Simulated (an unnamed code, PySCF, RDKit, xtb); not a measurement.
# C4H8OS3: which of the isomers drawn lies lowest?

Which of a sample of isomers of C4H8OS3 is the most stable in the gas at 298.15 K, and what are its properties? The sample is small against all isomers, and the most stable one of this formula need not be in it.

Plan: many cheap relaxations first (GFN2-xTB), then density-functional screening, relaxation at r2SCAN-D4/def2-SVP, vibrations (at GFN2-xTB) and a final energy. The numbers are computed, not measured.

## Step 1: Possible bonding patterns

Isomers were taken from a list of plausible structures; this is a sample, not all of them. That gives 4 candidates.

```csv
label,SMILES,spin
c112,CS[C@@H]1OCCSS1,singlet
c381,C[S@@](=O)[C@@H]1CSCS1,singlet
c488,CSS[C@@H]1CC[S@]1=O,singlet
c555,C[S@](=O)C1SCCS1,singlet
```

Candidates are built by distance geometry, with a force field where one applies, in up to four conformers (letters a to d).

## Step 2: First filter: tight binding

All 15 starts are relaxed the same way. One of them, c488b (taken from a list of plausible isomers, embedded by distance geometry and MMFF94), in full:

Contents of start.xyz:

```xyz
16
c488b
C      2.115953    -3.314009    -0.001411
C     -0.663020    -1.100924     0.936822
C     -1.796498    -0.690104     1.896576
C     -1.846957     0.788043     1.345698
O     -0.091823     1.029598    -0.661034
S      0.691244    -3.025154    -0.987067
S     -0.793112    -2.832776     0.468073
S     -1.279834     0.167346    -0.270680
H      2.334959    -2.498107     0.665401
H      2.016508    -4.230970     0.596360
H      2.983931    -3.455506    -0.666860
H      0.355421    -0.777863     1.352278
H     -2.723653    -1.175780     1.741481
H     -1.547454    -0.750693     2.978940
H     -1.105496     1.444951     1.838755
H     -2.854824     1.243087     1.375308
```

Command:

```sh
$ xtb start.xyz --gfn 2 --opt
```

The log of the run, shortened:

```text
* xtb version 6.7.1
[...]
          :  # basis functions                  58          :
[...]
          :  # electrons                        48          :
[...]
          :  Hamiltonian                  GFN2-xTB          :
[...]
          :  net charge                          0          :
          :  unpaired electrons                  0          :
[...]
   *** convergence criteria satisfied after 14 iterations ***
[...]
   *** GEOMETRY OPTIMIZATION CONVERGED AFTER 32 ITERATIONS ***
[...]
   *** convergence criteria satisfied after 3 iterations ***
[...]
         ::                     SUMMARY                     ::
         :::::::::::::::::::::::::::::::::::::::::::::::::::::
         :: total energy             -26.432621624991 Eh    ::
         :: gradient norm              0.000950426770 Eh/a0 ::
         :: HOMO-LUMO gap              3.269505624815 eV    ::
         ::.................................................::
         :: SCC energy               -26.648482122044 Eh    ::
         :: -> isotropic ES            0.035572301804 Eh    ::
         :: -> anisotropic ES         -0.000033229408 Eh    ::
         :: -> anisotropic XC          0.014021507480 Eh    ::
         :: -> dispersion             -0.016252376825 Eh    ::
         :: repulsion energy           0.215860497052 Eh    ::
         :: add. restraining           0.000000000000 Eh    ::
         :: total charge              -0.000000000000 e     ::
         :::::::::::::::::::::::::::::::::::::::::::::::::::::
[...]
        24        2.0000           -0.3820441             -10.3959 (HOMO)
        25                         -0.2618920              -7.1264 (LUMO)
[...]
          | TOTAL ENERGY              -26.432621624991 Eh   |
          | GRADIENT NORM               0.000950426770 Eh/α |
          | HOMO-LUMO GAP               3.269505624815 eV   |
           -------------------------------------------------
[...]
```

Hardware: 4 threads of Arm Neoverse V1, shared host.

## Step 3: Distinct minima at GFN2-xTB

15 of the 15 relaxations converged. 15 distinct structures remain:

```csv
label,start,SMILES after,spin,energy (kcal/mol)
c112d,drawn,CS[C@@H]1OCCSS1,singlet,0.0
c112a,drawn,CS[C@@H]1OCCSS1,singlet,0.1
c112b,drawn,CS[C@@H]1OCCSS1,singlet,0.6
c112c,drawn,CS[C@@H]1OCCSS1,singlet,3.0
c488b,drawn,CSS[C@@H]1CC[S@]1=O,singlet,10.9
c488a,drawn,CSS[C@@H]1CC[S@]1=O,singlet,11.9
c488d,drawn,CSS[C@@H]1CC[S@]1=O,singlet,14.4
c488c,drawn,CSS[C@@H]1CC[S@]1=O,singlet,14.6
c555a,drawn,C[S@](=O)C1SCCS1,singlet,21.3
c381b,drawn,C[S@@](=O)[C@@H]1CSCS1,singlet,22.3
c381a,drawn,C[S@@](=O)[C@@H]1CSCS1,singlet,22.4
c555b,drawn,C[S@](=O)C1SCCS1,singlet,22.8
c381d,drawn,C[S@@](=O)[C@@H]1CSCS1,singlet,23.5
c555c,drawn,C[S@](=O)C1SCCS1,singlet,24.4
c381c,drawn,C[S@@](=O)[C@@H]1CSCS1,singlet,25.9
```

## Step 4: Single points on the low minima

A choice of the minima (the low ones first, few conformers of a pattern, up to a cap) and the lowest that fell apart get a single point at r2SCAN-D4/def2-SVP on the tight-binding geometry, and one at HF/STO-3G for comparison. The lowest singlets are also tried as triplets at the same geometry (label ending in t). Within 30 kcal/mol but not screened, among others: c112b, c112c, c488d, c488c, c381d, c555c, c381c. The first, c112d:

Contents of input.yaml:

```yaml
crystal:
  periodic: [false, false, false]
  atoms:
    - {symbol: C, position_ang: [2.101023, 0.411706, -2.139141]}
    - {symbol: C, position_ang: [-0.228476, 0.295446, -0.679646]}
    - {symbol: C, position_ang: [-1.732027, 1.796368, 0.308419]}
    - {symbol: C, position_ang: [-1.832648, 1.446820, 1.798165]}
    - {symbol: O, position_ang: [-1.530411, 0.634460, -0.483921]}
    - {symbol: S, position_ang: [0.644263, 1.439597, -1.822669]}
    - {symbol: S, position_ang: [-0.878367, -0.083440, 2.142808]}
    - {symbol: S, position_ang: [0.715783, 0.264355, 0.948588]}
    - {symbol: H, position_ang: [2.762435, 1.001125, -2.764522]}
    - {symbol: H, position_ang: [2.583997, 0.179527, -1.194658]}
    - {symbol: H, position_ang: [1.800500, -0.494142, -2.658321]}
    - {symbol: H, position_ang: [-0.198387, -0.705800, -1.113405]}
    - {symbol: H, position_ang: [-2.666519, 2.241271, -0.038894]}
    - {symbol: H, position_ang: [-0.914832, 2.504713, 0.130580]}
    - {symbol: H, position_ang: [-2.852298, 1.194218, 2.082559]}
    - {symbol: H, position_ang: [-1.459078, 2.255854, 2.424833]}
basis:
  gaussian: {orbitals: def2-SVP}
hamiltonian: {xc: r2scan, dispersion: d4}
scf: {lower_state_search: off}
```

Command:

```sh
$ dft run input.yaml --threads 4 --pin off --max-ram 7830MiB --events-out events.jsonl --progress --plain --runs-dir runs
```

The log of the run, shortened:

```text
Warning: RAYON_NUM_THREADS=4 ignored (pool sized by the plan → 4); use --threads N
Functional definition: r2SCAN
  name "r2SCAN"
[...]
1854 factors; their error is unknown
[...]
mean field -38810.38320403 eV, -1426.2552761255 hartree, gradient 8.5e-6 eV, S^2 0.000000; 0 other end points of the search recorded, 0 dependent functions left out
reference -38810.38321478 eV, -1426.2552765206 hartree; 44, 44 occupied and 120, 120 virtual orbitals, 1854 factors
Total energy: -38810.52653972 eV, -1426.2605436151 hartree
Checks for a lower state left out: stability, starts, cluster_reference, orbital_swaps, neighbouring_geometries, increment
```

It took 2.7 s on 4 threads of Arm Neoverse V1, shared host; peak memory 0.25 GiB.

Relative energies in kcal/mol, each column from its lowest structure that stays in one piece:

```csv
label,SMILES,spin,GFN2-xTB,HF/STO-3G,r2SCAN-D4/def2-SVP
c112a,CS[C@@H]1OCCSS1,singlet,0.1,0.0,0.0
c112d,CS[C@@H]1OCCSS1,singlet,0.0,3.8,3.6
c555a,C[S@](=O)C1SCCS1,singlet,21.3,105.1,20.5
c555b,C[S@](=O)C1SCCS1,singlet,22.8,109.0,22.9
c381a,C[S@@](=O)[C@@H]1CSCS1,singlet,22.4,107.7,24.5
c381b,C[S@@](=O)[C@@H]1CSCS1,singlet,22.3,106.1,25.1
c488a,CSS[C@@H]1CC[S@]1=O,singlet,11.9,117.3,30.8
c488b,CSS[C@@H]1CC[S@]1=O,singlet,10.9,122.7,33.8
c112at,CS[C@@H]1OCCSS1,triplet,–,–,84.0
c555at,C[S@](=O)C1SCCS1,triplet,–,–,117.4
```

Measured from c112a, GFN2-xTB misplaces c488b by 23 kcal/mol against r2SCAN-D4/def2-SVP, so minima dropped on its energies alone could hide the lowest isomer.

## Step 5: Refinement at r2SCAN-D4/def2-SVP

3 candidates are relaxed at r2SCAN-D4/def2-SVP (chosen among the lowest in one piece, one conformer a pattern). The first, c112a:

Contents of input.yaml:

```yaml
crystal:
  periodic: [false, false, false]
  atoms:
    - {symbol: C, position_ang: [1.530283, -0.863132, 0.073312]}
    - {symbol: C, position_ang: [0.368018, 0.653283, -1.896554]}
    - {symbol: C, position_ang: [-1.751265, 1.309076, -1.133496]}
    - {symbol: C, position_ang: [-2.362278, 2.212121, -2.210668]}
    - {symbol: O, position_ang: [-0.343515, 1.468152, -1.057155]}
    - {symbol: S, position_ang: [0.405917, -1.095938, -1.331118]}
    - {symbol: S, position_ang: [-1.145816, 2.479201, -3.561078]}
    - {symbol: S, position_ang: [-0.330690, 0.621829, -3.613098]}
    - {symbol: H, position_ang: [2.522330, -0.616354, -0.294632]}
    - {symbol: H, position_ang: [1.553500, -1.803940, 0.612336]}
    - {symbol: H, position_ang: [1.142864, -0.071813, 0.708367]}
    - {symbol: H, position_ang: [1.393779, 1.026315, -1.929951]}
    - {symbol: H, position_ang: [-2.143232, 1.578265, -0.150330]}
    - {symbol: H, position_ang: [-1.984803, 0.255825, -1.334411]}
    - {symbol: H, position_ang: [-3.271178, 1.778562, -2.624085]}
    - {symbol: H, position_ang: [-2.563270, 3.210755, -1.828523]}
basis:
  gaussian:
    orbitals: def2-SVP
magnetization:
  spin_polarized: false
hamiltonian:
  xc: r2scan
  dispersion: d4
scf:
  lower_state_search: off
relax:
  f_tol: 0.006
```

Command:

```sh
$ dft run input.yaml --threads 4 --pin off --max-ram 7830MiB --events-out events.jsonl --progress --plain --runs-dir runs
```

The log of the run:

```text
Warning: RAYON_NUM_THREADS=4 ignored (pool sized by the plan → 4); use --threads N
The last accepted step is kept in runs//last_step.txt (removed where the run ends without a failure and the disk answers)
[... 2 set-up lines as earlier in the session ...]
  parameter k0 = 0.174
  parameter k1 = 0.065
  parameter a1 = 4.9479
  exchange = r2scan_x(k0 = k0, k1 = k1, a1 = a1)
  correlation = r2scan_c
these checks for a lower state are left out or cut short: stability, starts, cluster_reference, orbital_swaps, neighbouring_geometries, increment
1854 factors; their error is unknown
mean field evaluation 1: about -38800.6406 eV, gradient 6.4e1 eV
mean field evaluation 2: about -38778.4463 eV, gradient 1.1e2 eV
mean field evaluation 4: about -38810.4963 eV, gradient 8.6e0 eV
mean field evaluation 8: about -38810.6487 eV, gradient 2.1e-1 eV
mean field evaluation 16: about -38810.5409 eV, gradient 1.9e-3 eV
mean field -38810.54092863 eV, -1426.2610723976 hartree, gradient 2.4e-6 eV, S^2 0.000000; 0 other end points of the search recorded, 0 dependent functions left out
the calculation of the forces begins
reference -38810.54093935 eV, -1426.2610727917 hartree; 44, 44 occupied and 120, 120 virtual orbitals, 1854 factors
relax step   1: F+E_penalty+E_count = -38810.68393490 eV  Δ(F+E_penalty+E_count) = +0.000e0 eV  max|allowed force component| = 8.265e-1 eV/Å  Δτ_max = 0.0000 Å  (20 SCF iters, accepted)
these checks for a lower state are left out or cut short: stability, starts, cluster_reference, orbital_swaps, neighbouring_geometries, increment
1854 factors; their error is unknown
mean field -38810.60897442 eV, -1426.2635730345 hartree, gradient 2.1e-6 eV, S^2 0.000000; 0 other end points of the search recorded, 0 dependent functions left out
the calculation of the forces begins
reference -38810.60898522 eV, -1426.2635734313 hartree; 44, 44 occupied and 120, 120 virtual orbitals, 1854 factors
relax step   2: F+E_penalty+E_count = -38810.75165284 eV  Δ(F+E_penalty+E_count) = -6.772e-2 eV  max|allowed force component| = 2.341e-1 eV/Å  Δτ_max = 0.0653 Å  (20 SCF iters, accepted)
these checks for a lower state are left out or cut short: stability, starts, cluster_reference, orbital_swaps, neighbouring_geometries, increment
1854 factors; their error is unknown
mean field evaluation 32: about -38810.7139 eV, gradient 1.8e0 eV
mean field -38810.61558737 eV, -1426.2638160557 hartree, gradient 2.2e-6 eV, S^2 0.000000; 0 other end points of the search recorded, 0 dependent functions left out
the calculation of the forces begins
reference -38810.61559822 eV, -1426.2638164546 hartree; 44, 44 occupied and 120, 120 virtual orbitals, 1854 factors
relax step   3: F+E_penalty+E_count = -38810.75769630 eV  Δ(F+E_penalty+E_count) = -6.043e-3 eV  max|allowed force component| = 1.250e-1 eV/Å  Δτ_max = 0.0408 Å  (21 SCF iters, accepted)
[... 5 lines left out ...]
relax step   4: F+E_penalty+E_count = -38810.75924459 eV  Δ(F+E_penalty+E_count) = -1.548e-3 eV  max|allowed force component| = 7.908e-2 eV/Å  Δτ_max = 0.0101 Å  (22 SCF iters, accepted)
[... 5 lines left out ...]
relax step   5: F+E_penalty+E_count = -38810.75990841 eV  Δ(F+E_penalty+E_count) = -6.638e-4 eV  max|allowed force component| = 3.271e-2 eV/Å  Δτ_max = 0.0136 Å  (21 SCF iters, accepted)
[... 5 lines left out ...]
relax step   6: F+E_penalty+E_count = -38810.76016279 eV  Δ(F+E_penalty+E_count) = -2.544e-4 eV  max|allowed force component| = 2.071e-2 eV/Å  Δτ_max = 0.0157 Å  (21 SCF iters, accepted)
[... 6 lines left out ...]
relax step   7: F+E_penalty+E_count = -38810.76024694 eV  Δ(F+E_penalty+E_count) = -8.415e-5 eV  max|allowed force component| = 3.304e-2 eV/Å  Δτ_max = 0.0127 Å  (21 SCF iters, accepted)
[... 5 lines left out ...]
relax step   8: F+E_penalty+E_count = -38810.76030701 eV  Δ(F+E_penalty+E_count) = -6.008e-5 eV  max|allowed force component| = 9.662e-3 eV/Å  Δτ_max = 0.0064 Å  (22 SCF iters, accepted)
these checks for a lower state are left out or cut short: stability, starts, cluster_reference, orbital_swaps, neighbouring_geometries, increment
1854 factors; their error is unknown
mean field -38810.61815820 eV, -1426.2639105320 hartree, gradient 1.2e-6 eV, S^2 0.000000; 0 other end points of the search recorded, 0 dependent functions left out
the calculation of the forces begins
reference -38810.61816906 eV, -1426.2639109311 hartree; 44, 44 occupied and 120, 120 virtual orbitals, 1854 factors
relax step   9: F+E_penalty+E_count = -38810.76031216 eV  Δ(F+E_penalty+E_count) = -5.145e-6 eV  max|allowed force component| = 5.555e-3 eV/Å  Δτ_max = 0.0021 Å  (14 SCF iters, accepted)
Total energy: -38810.76032302 eV, -1426.2691349928 hartree
Atom 0 at     1.555857    -0.878363     0.066890 Å, force     0.000529     0.000509    -0.000376 eV/Å
Atom 1 at     0.374668     0.653108    -1.882583 Å, force     0.005433     0.000639     0.000627 eV/Å
Atom 2 at    -1.777979     1.311902    -1.144014 Å, force    -0.005526     0.004053    -0.003359 eV/Å
Atom 3 at    -2.357517     2.234092    -2.224785 Å, force    -0.003658     0.001279     0.003560 eV/Å
Atom 4 at    -0.367005     1.467452    -1.036980 Å, force     0.003185    -0.005555    -0.000581 eV/Å
Atom 5 at     0.463273    -1.105774    -1.366195 Å, force    -0.001546    -0.000001     0.000198 eV/Å
Atom 6 at    -1.189042     2.440277    -3.630682 Å, force    -0.000874    -0.002978     0.004876 eV/Å
Atom 7 at    -0.331214     0.549847    -3.608665 Å, force     0.000630    -0.000617    -0.001631 eV/Å
Atom 8 at     2.573655    -0.595357    -0.242383 Å, force     0.000025    -0.000033     0.000205 eV/Å
Atom 9 at     1.597020    -1.840420     0.596519 Å, force     0.000088     0.000133     0.000179 eV/Å
Atom 10 at     1.137649    -0.115054     0.739015 Å, force    -0.000194    -0.000062    -0.000111 eV/Å
Atom 11 at     1.390512     1.080125    -1.905438 Å, force    -0.001434     0.000731    -0.000189 eV/Å
Atom 12 at    -2.203107     1.568527    -0.161567 Å, force    -0.000098     0.001344    -0.002656 eV/Å
Atom 13 at    -2.020362     0.256429    -1.355991 Å, force     0.001992     0.000322    -0.000307 eV/Å
Atom 14 at    -3.333641     1.856087    -2.571966 Å, force     0.001500    -0.000070     0.000107 eV/Å
Atom 15 at    -2.492124     3.259329    -1.842259 Å, force    -0.000052     0.000304    -0.000541 eV/Å
Dipole moment:    -0.104299     0.069429     0.551032 e Å
Checks for a lower state left out: stability, starts, cluster_reference, orbital_swaps, neighbouring_geometries, increment
```

Wall time 29 s (4 threads of Arm Neoverse V1, shared host); peak memory 0.26 GiB.

Energy change by step (eV): 0.0000, -0.0677, -0.0738, -0.0753, -0.0760, -0.0762, -0.0763, -0.0764, -0.0764.

After the run. Bond lengths: C3–C4 1.534 Å, C2–O5 1.389 Å, C3–O5 1.424 Å, C1–S6 1.816 Å, C2–S6 1.835 Å, C4–S7 1.840 Å, C2–S8 1.868 Å, S7–S8 2.076 Å, C1–H9 1.101 Å, C1–H10 1.099 Å, C1–H11 1.100 Å, C2–H12 1.102 Å, C3–H13 1.101 Å, C3–H14 1.103 Å, C4–H15 1.103 Å, C4–H16 1.103 Å. Some angles: C3–C4–S7 111.5°, C4–C3–O5 111.2°, C2–O5–C3 114.8°, O5–C2–S6 114.6°, O5–C2–S8 113.2°, S6–C2–S8 103.0°, C1–S6–C2 97.5°, C4–S7–S8 98.8°, C2–S8–S7 96.6°, C3–C4–H15 110.5°.

(Continued in part 2 of 3.)
